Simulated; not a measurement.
# ScCoC2: the cost of one run

Method: DFT PBE, scalar-relativistic, plane waves, PAW.

**1. The structure to begin with**

Symmetry: P6_3/mmc, No. 194, hexagonal system. The conventional cell has a = 2.718 Å, b = 2.718 Å, c = 12.162 Å, α = 90.00°, β = 90.00°, γ = 120.00°. Sc (site symmetry -6m2) has 6 C at 2.54 Å and 6 Sc at 2.72 Å in its first shell of neighbours. Co (site symmetry -3m) has 6 C at 1.89 Å in its first shell of neighbours. C (site symmetry 3m) has 3 Co at 1.89 Å and 3 Sc at 2.54 Å in its first shell of neighbours.

As a file:

```cif
data_structure
_symmetry_space_group_name_H-M 'P6_3/mmc'
_symmetry_Int_Tables_number 194
_cell_length_a 2.7175
_cell_length_b 2.7175
_cell_length_c 12.1622
_cell_angle_alpha 90.000
_cell_angle_beta 90.000
_cell_angle_gamma 120.000
_cell_volume 77.78
loop_
_atom_site_label
_atom_site_type_symbol
_atom_site_symmetry_multiplicity
_atom_site_Wyckoff_symbol
_atom_site_fract_x
_atom_site_fract_y
_atom_site_fract_z
_atom_site_occupancy
Sc1 Sc 2 d 0.33333 0.66667 0.75000 1
Co1 Co 2 a 0.00000 0.00000 0.50000 1
C1 C 4 f 0.33333 0.66667 0.41400 1
```

This is candidate A: MAX phase (211) type (P6_3/mmc, No. 194).

(A quick probe on a coarse mesh, which set the mesh and smearing, is not shown.)

**3. A loose first relaxation (candidate A)**

Contents of input.yaml:

```yaml
crystal:
  lattice:
    - [2.7175009485, 0.0, 0.0]
    - [-1.3587504742, 2.3534248562, 0.0]
    - [0.0, 0.0, 12.1622420072]
  atoms:
    - { symbol: Sc, position: [0.3333333333, 0.6666666667, 0.75] }
    - { symbol: Sc, position: [0.6666666667, 0.3333333333, 0.25] }
    - { symbol: Co, position: [0.0, 0.0, 0.5] }
    - { symbol: Co, position: [0.0, 0.0, 0.0] }
    - { symbol: C, position: [0.3333333333, 0.6666666667, 0.414] }
    - { symbol: C, position: [0.6666666667, 0.3333333333, 0.914] }
    - { symbol: C, position: [0.6666666667, 0.3333333333, 0.586] }
    - { symbol: C, position: [0.3333333333, 0.6666666667, 0.086] }
basis:
  ecutwfc: 420
kpoints:
  mp_grid: { grid: [6, 6, 2] }
hamiltonian:
  xc: pbe
scf:
  occupations: { method: gaussian, width: 0.1 }
  lower_state_search: "off"
output:
  forces: true
  stress: true
  eigenvalues: true
relax:
  adjacent_minimum: "off"
  f_tol: 0.04
  max_steps: 70
  cell: { stress_tol: 0.4 }
```

On the command line:

```console
dft run input.yaml --threads 1 --pin off --max-ram 2560MiB --backend cpu --events-out ev --progress --plain --runs-dir out
```

**Question.** How long does this run take on 1 thread of Arm Neoverse V1, shared host, and how much memory does it need?

About 52 s, with a peak of 0.39 GiB.
